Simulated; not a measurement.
# Zr3AlN: a trial structure relaxed, part 2 of 4

The task: take a trial cell of Zr3AlN to zero force and stress.

DFT PBE, scalar-relativistic, plane waves, PAW. The steps go on from the part before.

### 3 A loose first relaxation

Input file input.yaml:

```yaml
crystal:
  lattice:
    - [4.04938108, 0.0, 0.0]
    - [-2.02469054, 3.50686688, 0.0]
    - [0.0, 0.0, 5.82196512]
  atoms:
    - { symbol: Zr, position: [0.0, 0.0, 0.7008325] }
    - { symbol: Zr, position: [0.0, 0.0, 0.2991675] }
    - { symbol: Zr, position: [0.66666667, 0.33333333, 0.0] }
    - { symbol: Al, position: [0.0, 0.0, 0.0] }
    - { symbol: "N", position: [0.33333333, 0.66666667, 0.5] }
basis:
  ecutwfc: 420
kpoints:
  mp_grid: { grid: [6, 6, 4] }
hamiltonian:
  xc: pbe
scf:
  occupations: { method: gaussian, width: 0.1 }
  lower_state_search: "off"
output:
  forces: true
  stress: true
  eigenvalues: true
relax:
  adjacent_minimum: "off"
  f_tol: 0.04
  max_steps: 70
  cell: { stress_tol: 0.4 }
```

Command:

```bash
$ dft run input.yaml --threads 1 --pin off --max-ram 2560MiB --backend cpu --events-out ev --progress --plain --runs-dir out
```

The program printed:

```text
Warning: RAYON_NUM_THREADS=1 ignored (pool sized by the plan → 1); use --threads N
Engine: dft, x86_64-unknown-linux-gnu
Pseudopotentials: kind: paw
Pseudopotential: Zr, paw, valence charge 12, recommended cutoff 420 eV (normal), Zr.paw
Pseudopotential: Al, paw, valence charge 3, recommended cutoff 420 eV (normal), Al.paw
Pseudopotential: N, paw, valence charge 5, recommended cutoff 420 eV (normal), N.paw
Functional definition: PBE
  parameter kappa = 0.804
  parameter beta = 0.06672455060314922
  exchange = pbe_x(kappa = kappa, mu = beta*pi^2/3)
  correlation = pbe_c(beta = beta)
Crystal: 5 atoms, lattice volume = 82.676 Å³
Basis set: ecut = 420 eV, 1651 PW (Γ), exchange–correlation on 60×60×80 points (8 copies of the dense FFT grid, shifted against one another)
Bands: 27, of which v1, the nominal top of the filled ones, is band 22 counted from 1 (21 counted from 0)
Symmetry: 12 space group operations
Space group: P-6m2 (ITA 187), of the structure as read, at distance tolerance 4.4e-5 Å
k-points: 21 of 144 (time reversal used)
Non-local potential: Zr, projectors of the file, l = 0: 3, l = 1: 2, l = 2: 2, l = 3: 2
Non-local potential: Al, projectors of the file, l = 0: 2, l = 1: 2, l = 2: 1
Non-local potential: N, projectors of the file, l = 0: 2, l = 1: 2, l = 2: 1
PAW form: soft (Blöchl's): semilocal exchange-correlation on the pseudo side does not see the compensation charge
PAW one-centre angular grid: Zr, 590 points (default); XC on 64 Gauss nodes
PAW one-centre angular grid: Al, 110 points (default); XC on 64 Gauss nodes
PAW one-centre angular grid: N, 110 points (default); XC on 64 Gauss nodes
Initial density: superposition of atomic densities (neutral atoms: chi_scale 0, normalization atom), corrected by the library's trained network
Initial wavefunctions: pseudopotential atomic-orbital guess
Functional: x = pbe(κ = 0.804, μ = 0.2195149727645171), c = pbe(β = 0.06672455060314922)
SCF iter   1: F=—  HF=-13451.179829 eV  |F-HF|=—  |Δ(HF+E_count)|=         —  Δρ=2.71e-2  dr2=1.66e0  ethr=1.77e-3  ⟨swp⟩=6.0  Hψ=2509  notcnv=0
preconditioner: auto → Kerker (q_TF=auto, 2.456 Å⁻¹)  [metal: Δε(μ)=0.022 eV  Ē_g=4.533 eV  σ=0.100 eV  W_gap=0.12  n_scr=22 (ndim 8)  ℏωp=18.3 eV  f_vac=0.000  D(μ)=5.20/eV (n_scr^D=54)]
SCF iter   2: F=—  HF=-13451.000899 eV  |F-HF|=—  |Δ(HF+E_count)|=   1.79e-1  Δρ=1.36e-2  dr2=4.17e-1  ethr=1.77e-3  ⟨swp⟩=2.0  Hψ=806  notcnv=0  defer=5
SCF iter   3: F=—  HF=-13450.939631 eV  |F-HF|=—  |Δ(HF+E_count)|=   6.13e-2  Δρ=2.15e-3  dr2=1.13e-2  ethr=9.47e-4  ⟨swp⟩=2.1  Hψ=760  notcnv=0  defer=5
SCF iter   4: F=—  HF=-13450.937462 eV  |F-HF|=—  |Δ(HF+E_count)|=   2.17e-3  Δρ=7.11e-4  dr2=1.11e-3  ethr=2.58e-5  ⟨swp⟩=2.0  Hψ=719  notcnv=0  defer=5
SCF iter   5: F=—  HF=-13450.937212 eV  |F-HF|=—  |Δ(HF+E_count)|=   2.50e-4  Δρ=2.39e-4  dr2=8.62e-5  ethr=2.53e-6  ⟨swp⟩=2.0  Hψ=729  notcnv=0  defer=5
SCF iter   6: F=—  HF=-13450.937342 eV  |F-HF|=—  |Δ(HF+E_count)|=   1.30e-4  Δρ=8.54e-5  dr2=7.29e-6  ethr=1.96e-7  ⟨swp⟩=2.0  Hψ=751  notcnv=0  defer=5
SCF iter   7: F=—  HF=-13450.937344 eV  |F-HF|=—  |Δ(HF+E_count)|=   1.69e-6  Δρ=2.18e-5  dr2=5.22e-7  ethr=1.66e-8  ⟨swp⟩=2.0  Hψ=748  notcnv=0  defer=5
SCF iter   8: F=-13450.937344 eV  HF=-13450.937344 eV  |F-HF|=1.05e-8  |Δ(HF+E_count)|=   1.95e-7  Δρ=6.25e-6  dr2=4.19e-8  ethr=2.27e-10  ⟨swp⟩=6.5  Hψ=2387  notcnv=0
SCF 1 converged in 8 iterations: F = -13450.937344 eV  dr2 = 4.19e-8
relax step   1: F+E_penalty+E_count = -13450.93734433 eV  Δ(F+E_penalty+E_count) = +0.000e0 eV  max|allowed force component| = 2.367e1 eV/Å  Δτ_max = 0.0000 Å  P = +75.846 GPa  Ω = 82.676 Å³  (8 SCF iters, dr2 threshold 1.00e-7 eV, accepted)
Crystal: 5 atoms, lattice volume = 87.563 Å³
Basis set: ecut = 420 eV, 1725 PW (Γ), exchange–correlation on 60×60×80 points (8 copies of the dense FFT grid, shifted against one another)
Initial density: handed on by an earlier stage of this run
Initial wavefunctions: those handed on with the density
SCF iter   1: F=—  HF=-13459.851722 eV  |F-HF|=—  |Δ(HF+E_count)|=         —  Δρ=4.33e-2  dr2=5.92e0  ethr=3.10e-3  ⟨swp⟩=7.6  Hψ=2620  notcnv=0
preconditioner: auto → Kerker (q_TF=auto, 2.433 Å⁻¹)  [metal: Δε(μ)=0.062 eV  Ē_g=4.692 eV  σ=0.100 eV  W_gap=0.33  n_scr=22 (ndim 8)  ℏωp=17.7 eV  f_vac=0.000  D(μ)=4.92/eV (n_scr^D=42)]
SCF iter   2: F=—  HF=-13459.276358 eV  |F-HF|=—  |Δ(HF+E_count)|=   5.75e-1  Δρ=2.06e-2  dr2=1.58e0  ethr=3.10e-3  ⟨swp⟩=2.0  Hψ=854  notcnv=0  defer=5
SCF iter   3: F=—  HF=-13459.063979 eV  |F-HF|=—  |Δ(HF+E_count)|=   2.12e-1  Δρ=3.53e-3  dr2=2.82e-2  ethr=3.10e-3  ⟨swp⟩=2.0  Hψ=764  notcnv=0  defer=5
SCF iter   4: F=—  HF=-13459.058268 eV  |F-HF|=—  |Δ(HF+E_count)|=   5.71e-3  Δρ=1.13e-3  dr2=2.90e-3  ethr=6.40e-5  ⟨swp⟩=2.3  Hψ=906  notcnv=0  defer=5
SCF iter   5: F=—  HF=-13459.057967 eV  |F-HF|=—  |Δ(HF+E_count)|=   3.01e-4  Δρ=3.52e-4  dr2=1.28e-4  ethr=6.58e-6  ⟨swp⟩=2.0  Hψ=690  notcnv=0  defer=5
SCF iter   6: F=—  HF=-13459.058199 eV  |F-HF|=—  |Δ(HF+E_count)|=   2.32e-4  Δρ=9.36e-5  dr2=1.39e-5  ethr=2.91e-7  ⟨swp⟩=2.1  Hψ=730  notcnv=0  defer=5
SCF iter   7: F=—  HF=-13459.058201 eV  |F-HF|=—  |Δ(HF+E_count)|=   1.78e-6  Δρ=3.04e-5  dr2=1.32e-6  ethr=3.16e-8  ⟨swp⟩=2.0  Hψ=729  notcnv=0  defer=5
SCF iter   8: F=-13459.058201 eV  HF=-13459.058201 eV  |F-HF|=3.14e-8  |Δ(HF+E_count)|=   9.39e-9  Δρ=8.28e-6  dr2=1.03e-7  ethr=1.14e-9  ⟨swp⟩=6.1  Hψ=2192  notcnv=0
SCF 2 converged in 8 iterations: F = -13459.058201 eV  dr2 = 1.03e-7
relax step   2: F+E_penalty+E_count = -13459.05820123 eV  Δ(F+E_penalty+E_count) = -8.121e0 eV  max|allowed force component| = 6.578e0 eV/Å  Δτ_max = 0.1382 Å  P = +48.468 GPa  Ω = 87.563 Å³  energy of the carried Pulay correction = -4.951e-3 eV  (8 SCF iters, dr2 threshold 5.00e-7 eV, accepted)
Crystal: 5 atoms, lattice volume = 92.423 Å³
Basis set: ecut = 420 eV, 1797 PW (Γ), exchange–correlation on 60×60×80 points (8 copies of the dense FFT grid, shifted against one another)
iter 1 solved again at ethr=2.04e-3 eV; its pass at ethr=3.10e-3 eV (dr2=8.98e-1 eV) is discarded
SCF iter   1: F=—  HF=-13462.344756 eV  |F-HF|=—  |Δ(HF+E_count)|=         —  Δρ=1.89e-2  dr2=9.03e-1  ethr=2.04e-3  ⟨swp⟩=1.0  Hψ=3210  notcnv=0
preconditioner: auto → Kerker (q_TF=auto, 2.411 Å⁻¹)  [metal: Δε(μ)=0.011 eV  Ē_g=4.548 eV  σ=0.100 eV  W_gap=0.06  n_scr=22 (ndim 8)  ℏωp=17.3 eV  f_vac=0.000  D(μ)=6.57/eV (n_scr^D=72)]
SCF iter   2: F=—  HF=-13462.245522 eV  |F-HF|=—  |Δ(HF+E_count)|=   9.92e-2  Δρ=8.22e-3  dr2=2.32e-1  ethr=2.04e-3  ⟨swp⟩=1.4  Hψ=584  notcnv=0
SCF iter   3: F=—  HF=-13462.208348 eV  |F-HF|=—  |Δ(HF+E_count)|=   3.72e-2  Δρ=1.90e-3  dr2=9.78e-3  ethr=5.27e-4  ⟨swp⟩=1.2  Hψ=711  notcnv=0
SCF iter   4: F=—  HF=-13462.206565 eV  |F-HF|=—  |Δ(HF+E_count)|=   1.78e-3  Δρ=7.36e-4  dr2=7.71e-4  ethr=2.22e-5  ⟨swp⟩=2.1  Hψ=698  notcnv=0
SCF iter   5: F=—  HF=-13462.206558 eV  |F-HF|=—  |Δ(HF+E_count)|=   6.70e-6  Δρ=1.72e-4  dr2=3.15e-5  ethr=1.75e-6  ⟨swp⟩=2.4  Hψ=759  notcnv=0
SCF iter   6: F=—  HF=-13462.206543 eV  |F-HF|=—  |Δ(HF+E_count)|=   1.54e-5  Δρ=4.03e-5  dr2=2.02e-6  ethr=7.16e-8  ⟨swp⟩=2.0  Hψ=724  notcnv=0
SCF iter   7: F=-13462.206544 eV  HF=-13462.206544 eV  |F-HF|=7.57e-8  |Δ(HF+E_count)|=   1.00e-6  Δρ=1.09e-5  dr2=2.26e-7  ethr=1.14e-9  ⟨swp⟩=6.0  Hψ=2534  notcnv=0
SCF 3 converged in 7 iterations: F = -13462.206544 eV  dr2 = 2.26e-7
relax step   3: F+E_penalty+E_count = -13462.20654392 eV  Δ(F+E_penalty+E_count) = -3.148e0 eV  max|allowed force component| = 3.693e0 eV/Å  Δτ_max = 0.0304 Å  P = +34.048 GPa  Ω = 92.423 Å³  energy of the carried Pulay correction = -9.602e-3 eV  (7 SCF iters, dr2 threshold 5.00e-7 eV, accepted)
[... from here on, the SCF cycles and remarks between the steps are left out ...]
relax step   4: F+E_penalty+E_count = -13464.39376135 eV  Δ(F+E_penalty+E_count) = -2.187e0 eV  max|allowed force component| = 1.218e0 eV/Å  Δτ_max = 0.0315 Å  P = +22.404 GPa  Ω = 96.674 Å³  energy of the carried Pulay correction = -1.346e-2 eV  (7 SCF iters, dr2 threshold 5.00e-7 eV, accepted)
relax step   5: F+E_penalty+E_count = -13465.77642024 eV  Δ(F+E_penalty+E_count) = -1.383e0 eV  max|allowed force component| = 3.764e-1 eV/Å  Δτ_max = 0.0129 Å  P = +13.531 GPa  Ω = 100.554 Å³  energy of the carried Pulay correction = -1.683e-2 eV  (7 SCF iters, dr2 threshold 5.00e-7 eV, accepted)
relax step   6: F+E_penalty+E_count = -13466.58792074 eV  Δ(F+E_penalty+E_count) = -8.115e-1 eV  max|allowed force component| = 4.871e-2 eV/Å  Δτ_max = 0.0057 Å  P = +6.856 GPa  Ω = 103.988 Å³  energy of the carried Pulay correction = -1.970e-2 eV  (7 SCF iters, dr2 threshold 5.00e-7 eV, accepted)
relax step   7: F+E_penalty+E_count = -13466.99606249 eV  Δ(F+E_penalty+E_count) = -4.081e-1 eV  max|allowed force component| = 3.235e-1 eV/Å  Δτ_max = 0.0025 Å  P = +2.172 GPa  Ω = 106.790 Å³  energy of the carried Pulay correction = -2.197e-2 eV  (7 SCF iters, dr2 threshold 5.00e-7 eV, accepted)
relax step   8: F+E_penalty+E_count = -13467.16029672 eV  Δ(F+E_penalty+E_count) = -1.642e-1 eV  max|allowed force component| = 1.642e-1 eV/Å  Δτ_max = 0.0194 Å  P = +1.668 GPa  Ω = 106.201 Å³  energy of the carried Pulay correction = -2.150e-2 eV  (7 SCF iters, dr2 threshold 5.00e-7 eV, accepted)
relax step   9: F+E_penalty+E_count = -13467.20715111 eV  Δ(F+E_penalty+E_count) = -4.685e-2 eV  max|allowed force component| = 3.398e-1 eV/Å  Δτ_max = 0.0244 Å  P = +0.464 GPa  Ω = 105.689 Å³  energy of the carried Pulay correction = -2.109e-2 eV  (7 SCF iters, dr2 threshold 5.00e-7 eV, accepted)
relax step  10: F+E_penalty+E_count = -13467.22291754 eV  Δ(F+E_penalty+E_count) = -1.577e-2 eV  max|allowed force component| = 1.003e-2 eV/Å  Δτ_max = 0.0136 Å  P = +0.509 GPa  Ω = 106.365 Å³  energy of the carried Pulay correction = -2.163e-2 eV  (6 SCF iters, dr2 threshold 5.00e-7 eV, accepted)
relax step  11: F+E_penalty+E_count = -13467.22376036 eV  Δ(F+E_penalty+E_count) = -8.428e-4 eV  max|allowed force component| = 1.311e-2 eV/Å  Δτ_max = 0.0010 Å  P = -0.093 GPa  Ω = 106.918 Å³  energy of the carried Pulay correction = -2.207e-2 eV  (6 SCF iters, dr2 threshold 5.00e-7 eV, accepted)
relax step  12: F+E_penalty+E_count = -13467.66251444 eV  Δ(F+E_penalty+E_count) = -4.388e-1 eV  max|allowed force component| = 1.440e-1 eV/Å  Δτ_max = 0.0000 Å  P = +3.126 GPa  Ω = 106.918 Å³  stress off target by 8.26e0 GPa  SCF on the basis re-selected at this cell (its energy is not comparable with the rows above)  (8 SCF iters)
relax step  13: F+E_penalty+E_count = -13467.74966908 eV  Δ(F+E_penalty+E_count) = -8.715e-2 eV  max|allowed force component| = 1.847e-1 eV/Å  Δτ_max = 0.0155 Å  P = +1.239 GPa  Ω = 108.812 Å³  energy of the carried Pulay correction = -1.447e-3 eV  (7 SCF iters, dr2 threshold 5.00e-7 eV, accepted)
relax step  14: F+E_penalty+E_count = -13467.75713025 eV  Δ(F+E_penalty+E_count) = -7.461e-3 eV  max|allowed force component| = 1.609e-2 eV/Å  Δτ_max = 0.0057 Å  P = -0.212 GPa  Ω = 110.657 Å³  energy of the carried Pulay correction = -2.985e-3 eV  (6 SCF iters, dr2 threshold 5.00e-7 eV, accepted)
relax step  15: F+E_penalty+E_count = -13467.75782059 eV  Δ(F+E_penalty+E_count) = -6.903e-4 eV  max|allowed force component| = 3.943e-3 eV/Å  Δτ_max = 0.0002 Å  P = +0.038 GPa  Ω = 110.345 Å³  energy of the carried Pulay correction = -2.708e-3 eV  (6 SCF iters, dr2 threshold 5.00e-7 eV, accepted)
Basis set: ecut = 420 eV, 2175 PW (Γ), exchange–correlation on 54×54×120 points (8 copies of the dense FFT grid, shifted against one another)
iter 1 solved again at ethr=2.06e-7 eV; its pass at ethr=3.10e-3 eV (dr2=9.07e-5 eV) is discarded
SCF iter   1: F=—  HF=-13467.761219 eV  |F-HF|=—  |Δ(HF+E_count)|=         —  Δρ=1.34e-4  dr2=3.50e-6  ethr=2.06e-7  ⟨swp⟩=3.0  Hψ=4013  notcnv=0
preconditioner: auto → Kerker (q_TF=auto, 2.341 Å⁻¹)  [metal: Δε(μ)=0.078 eV  Ē_g=4.294 eV  σ=0.100 eV  W_gap=0.40  n_scr=24 (ndim 8)  ℏωp=15.8 eV  f_vac=0.000  D(μ)=8.83/eV (n_scr^D=110)]
SCF iter   2: F=—  HF=-13467.761224 eV  |F-HF|=—  |Δ(HF+E_count)|=   4.99e-6  Δρ=6.66e-5  dr2=5.39e-7  ethr=7.96e-9  ⟨swp⟩=2.0  Hψ=733  notcnv=0
SCF iter   3: F=—  HF=-13467.761228 eV  |F-HF|=—  |Δ(HF+E_count)|=   4.12e-6  Δρ=1.87e-5  dr2=4.78e-8  ethr=1.23e-9  ⟨swp⟩=2.0  Hψ=760  notcnv=0
iter 4 did not close the SCF: its close was put off for the readings that it lacked (scf_convergence_deferred on its scf_iter line)
SCF iter   4: F=-13467.761229 eV  HF=-13467.761229 eV  |F-HF|=3.49e-10  |Δ(HF+E_count)|=   3.49e-7  Δρ=7.73e-7  dr2=4.11e-10  ethr=1.09e-10  ⟨swp⟩=2.0  Hψ=774  notcnv=0
iter 5 did not close the SCF: its close was put off for the readings that it lacked (scf_convergence_deferred on its scf_iter line)
SCF iter   5: F=-13467.761229 eV  HF=-13467.761229 eV  |F-HF|=1.46e-11  |Δ(HF+E_count)|=  3.49e-10  Δρ=1.74e-7  dr2=4.83e-11  ethr=1.00e-12  ⟨swp⟩=2.0  Hψ=863  notcnv=0
SCF iter   6: F=-13467.761229 eV  HF=-13467.761229 eV  |F-HF|=3.64e-12  |Δ(HF+E_count)|=  1.27e-11  Δρ=4.92e-8  dr2=7.20e-12  ethr=1.00e-12  ⟨swp⟩=2.0  Hψ=1525  notcnv=0
SCF 16 converged in 6 iterations: F = -13467.761229 eV  dr2 = 7.20e-12
relax step  16: F+E_penalty+E_count = -13467.76122884 eV  Δ(F+E_penalty+E_count) = -3.408e-3 eV  max|allowed force component| = 3.299e-3 eV/Å  Δτ_max = 0.0000 Å  P = +0.048 GPa  Ω = 110.345 Å³  stress off target by 1.44e-1 GPa  SCF on the basis re-selected at this cell (its energy is not comparable with the rows above)  (6 SCF iters)
basis re-selected at this cell: Δ(F+E_penalty+E_count) = -3.408e-3 eV, ΔP = +0.010 GPa vs the last step (what re-selecting the basis moved, of the pressure what is left beyond the Pulay correction that the steps carried, after the strain that the cell walked since its last selection, with what the two solves' SCF thresholds leave and, on support functions, any second-order correction that the steps lacked; it is no measure of the basis error at this ecutwfc). The dense FFT grid was sized anew with the basis: this SCF ran on 27×27×60 points, the steps before it on 27×27×54, so part of this shift can come from that change (see relax.cell in the input reference). This SCF's stress stands 1.44e-1 GPa from its target on what of the cell is left free (relax.cell.stress_tol is 4.00e-1 GPa) and its largest allowed force component is 3.30e-3 eV/Å (relax.f_tol is 4.00e-2 eV/Å): within both
SCF converged after 6 iterations
Free energy (F): -13467.761229 eV
Harris-Foulkes:  -13467.761229 eV  (|F-HF|=3.64e-12)
Internal energy: -13467.717087 eV  (E = F + TS)
E sigma→0 (E₀):  -13467.739158 eV
Entropy (-TS):   -0.044142 eV (-8.828 meV/atom)
Fermi energy:    9.750786 eV
--- Per-component energies (eV) ---
  E_band       = -421.479830
  E_kinetic    = 1140.666586
  E_local      = -2607.761942  (includes V_loc(G=0)·N_el)
  E_nonlocal   = 301.601145
  E_hartree    = 839.694950
  E_xc         = -579.774680
  E_vxc        = -671.160572  (∫ρ·V_xc dr)
  E_paw        = -9457.341043  (= ΣΔE_a)
  E_vpaw       = -264.215078  (= ΣTr[D̂ρ^β])
  E_aug_tail   = 0.000153  (compensation charges beyond the density's cutoff)
  E_ewald      = -3104.802256
  E_smearing   = -0.044142  (= −TS)
  E_closure    = 0.000000  (closes the sum)
  Σ components = -13467.761229   (vs F -13467.761229, Δ=0.00e0)
--- Forces (eV/Å), atoms counted from 1 ---
  atom   1  Zr     0.00000000     0.00000000     0.00329932
  atom   2  Zr     0.00000000     0.00000000    -0.00329932
  atom   3  Zr     0.00000000     0.00000000     0.00000000
  atom   4  Al     0.00000000     0.00000000     0.00000000
  atom   5  N      0.00000000     0.00000000     0.00000000
  max |Σ_I F_I| component: 4.81e-16 eV/Å
--- Stress (GPa, compression-positive) ---
       -0.000175       0.000000       0.000000
        0.000000      -0.000175       0.000000
        0.000000       0.000000       0.144452
  P = ⅓ Tr σ = 0.0480 GPa (0.480 kbar)
--- Band table (eV; the first three rows and the last of 21) ---
  k-point 0: bands = ["-39.8672", "-39.7404", "-38.6038", "-18.2083", "-17.8085", "-17.8085", "-17.6966", "-17.6966", "-17.3216", "-16.8939", "-16.8939", "-16.5953", "-3.2962", "3.2348", "6.0140", "6.9873", "6.9873", "8.2313", "8.2313", "8.3398", "8.4736", "9.3823", "10.3935", "10.3935", "10.6222", "10.6222", "11.5454"]
  k-point 1: bands = ["-39.8671", "-39.7405", "-38.6037", "-18.2110", "-17.8081", "-17.8081", "-17.6971", "-17.6971", "-17.3131", "-16.8938", "-16.8938", "-16.6015", "-3.2949", "3.2562", "6.1047", "6.9825", "6.9825", "7.6641", "8.2543", "8.2543", "8.6729", "9.8232", "10.3615", "10.3615", "10.6197", "10.6197", "11.4736"]
  k-point 2: bands = ["-39.8670", "-39.7406", "-38.6037", "-18.2136", "-17.8077", "-17.8077", "-17.6975", "-17.6975", "-17.3045", "-16.8938", "-16.8938", "-16.6078", "-3.2937", "3.2778", "6.2578", "6.9776", "6.9776", "7.1747", "8.2793", "8.2793", "8.8499", "9.9180", "10.2212", "10.2212", "10.9397", "10.9397", "11.1278"]
  k-point 20: bands = ["-39.8604", "-39.7345", "-38.5932", "-18.1846", "-17.8813", "-17.8738", "-17.7564", "-17.7505", "-17.3215", "-16.9719", "-16.9652", "-16.5957", "-3.1015", "5.5761", "6.1287", "6.4113", "7.1611", "8.0251", "8.3745", "8.4288", "8.4922", "9.4743", "10.0924", "10.7644", "10.8251", "11.4350", "11.5941"]
--- Relaxed structure (14 steps of the walk, 14 accepted, 2 SCFs on fresh bases) ---
  F+E_penalty+E_count = -13467.76122884 eV   max|allowed force component| = 3.299e-3 eV/Å   (the final SCF, on the basis selected at the relaxed cell)
  cell:  # Å, volume = 110.3448 Å³
    - [3.942382224882458, -1.1879258942940046e-17, 1.2680634105926642e-34]
    - [-1.971191112441229, 3.414203158176424, -1.5039505432458778e-33]
    - [1.8231479837801962e-34, -2.39154117872344e-33, 8.197923049075099]
  atoms:
    - { symbol: Zr, position: [-7.2078554447751225e-34, -9.235515057691207e-34, 0.6673421216055784] }
    - { symbol: Zr, position: [-6.844238576411705e-34, -1.0648530555244311e-33, 0.3326578783944214] }
    - { symbol: Zr, position: [0.6666666666666666, 0.3333333333333333, -8.938855387595351e-20] }
    - { symbol: Al, position: [1.8708162715363345e-33, 1.853853449947604e-33, -8.938855387595351e-20] }
    - { symbol: N, position: [0.3333333333333333, 0.6666666666666666, 0.49999999999999994] }
```

Wall time 57 s (1 thread of Intel Xeon Platinum 8488C (Sapphire Rapids), shared host); peak memory 0.41 GiB.

Step by step:

```csv
step,E - E(step 1) (eV/cell),largest force component (eV/Å),pressure (GPa),volume (Å³)
1,0.0000,23.6663,75.85,82.68
2,-8.1209,6.5780,48.47,87.56
3,-11.2692,3.6934,34.05,92.42
4,-13.4564,1.2181,22.40,96.67
5,-14.8391,0.3764,13.53,100.55
6,-15.6506,0.0487,6.86,103.99
7,-16.0587,0.3235,2.17,106.79
8,-16.2230,0.1642,1.67,106.20
9,-16.2698,0.3398,0.46,105.69
10,-16.2856,0.0100,0.51,106.36
11,-16.2864,0.0131,-0.09,106.92
12,-16.7252,0.1440,3.13,106.92
13,-16.8123,0.1847,1.24,108.81
14,-16.8198,0.0161,-0.21,110.66
15,-16.8205,0.0039,0.04,110.34
16,-16.8239,0.0033,0.05,110.34
```

Step 1 is the start. Steps 12, 16 each repeat the geometry before them on a plane-wave basis chosen anew, so the energy can jump there without any move.

|  | before | after | change |
| --- | --- | --- | --- |
| a (Å) | 4.049 | 3.942 | -2.6 % |
| b (Å) | 4.049 | 3.942 | -2.6 % |
| c (Å) | 5.822 | 8.198 | +40.8 % |
| volume (Å³/atom) | 16.54 | 22.07 | +33.5 % |
| shortest distance (Å) | 1.742 | 2.276 | +30.7 % |
| space group (0.01 Å) | P-6m2 | P-6m2 | same |

Forces and stress were held to the start's 12 operations: a distortion of lower symmetry was not tested.

### 4 Spin check on a coarse mesh

Input file input.yaml:

```yaml
crystal:
  lattice:
    - [3.9423822249, 0.0, 0.0]
    - [-1.9711911124, 3.4142031582, 0.0]
    - [0.0, 0.0, 8.1979230491]
  atoms:
    - { symbol: Zr, position: [0.0, 0.0, 0.6673421216], spin: 1.0 }
    - { symbol: Zr, position: [0.0, 0.0, 0.3326578784], spin: 1.0 }
    - { symbol: Zr, position: [0.6666666667, 0.3333333333, 0.0], spin: 1.0 }
    - { symbol: Al, position: [0.0, 0.0, 0.0] }
    - { symbol: "N", position: [0.3333333333, 0.6666666667, 0.5] }
basis:
  ecutwfc: 420
kpoints:
  mp_grid: { grid: [6, 6, 2] }
hamiltonian:
  xc: pbe
scf:
  occupations: { method: gaussian, width: 0.1 }
  lower_state_search: "off"
output:
  forces: true
  stress: true
  eigenvalues: true
  populations: true
magnetization:
  spin_polarized: true
```

Command:

```bash
$ dft run input.yaml --threads 1 --pin off --max-ram 2560MiB --backend cpu --events-out ev --progress --plain --runs-dir out
```

The program printed, cut to the lines that bear on the results:

```text
[...]
SCF converged after 19 iterations
Magnetization: 1.0522 μB (22.5261 up, 21.4739 down)
Absolute magnetization: 1.0919 μB (∫|ρ↑−ρ↓|, with the PAW one-centre terms)
Spin contamination: 0.0091 ħ² per cell (⟨S²⟩ above its minimum at these occupations)
[...]
        0.000000       0.194671       0.000000
        0.000000       0.000000       0.105050
  P = ⅓ Tr σ = 0.1648 GPa (1.648 kbar)
--- Band table (eV; the first three rows and the last of 28) ---
[...]
--- Löwdin populations: 5 sites ---
  site symbol       q [e]    m [muB]
     0     Zr     11.2715     0.4236
     1     Zr     11.2715     0.4236
     2     Zr     12.0559     0.1146
     3     Al      3.2793     0.0241
     4      N      5.8224    -0.0138
  spilling = 0.006803 (of n_electrons = 44.000000)
```

It took 12 s on 1 thread of Intel Xeon Platinum 8488C (Sapphire Rapids), shared host; peak memory 0.43 GiB.

Per atom:

```csv
atom,moment in the atom's sphere (μB),Löwdin electrons
Zr1,0.20,11.27
Zr2,0.20,11.27
Zr3,0.05,12.06
Al4,0.01,3.28
N5,-0.01,5.82
```

The Löwdin counts miss 0.30 of the 44 electrons, which the atomic orbitals do not span, so they are no charges.

The same cell is solved with trial moments on Zr. The largest site moment that stays is 0.20 μB and the cell's total 1.05 μB. The workflow keeps spin only above 0.25 μB on a site, so the next run goes without spin, although a moment survived, so a magnetic state may lie a little lower.

[end of part 2 of 4]
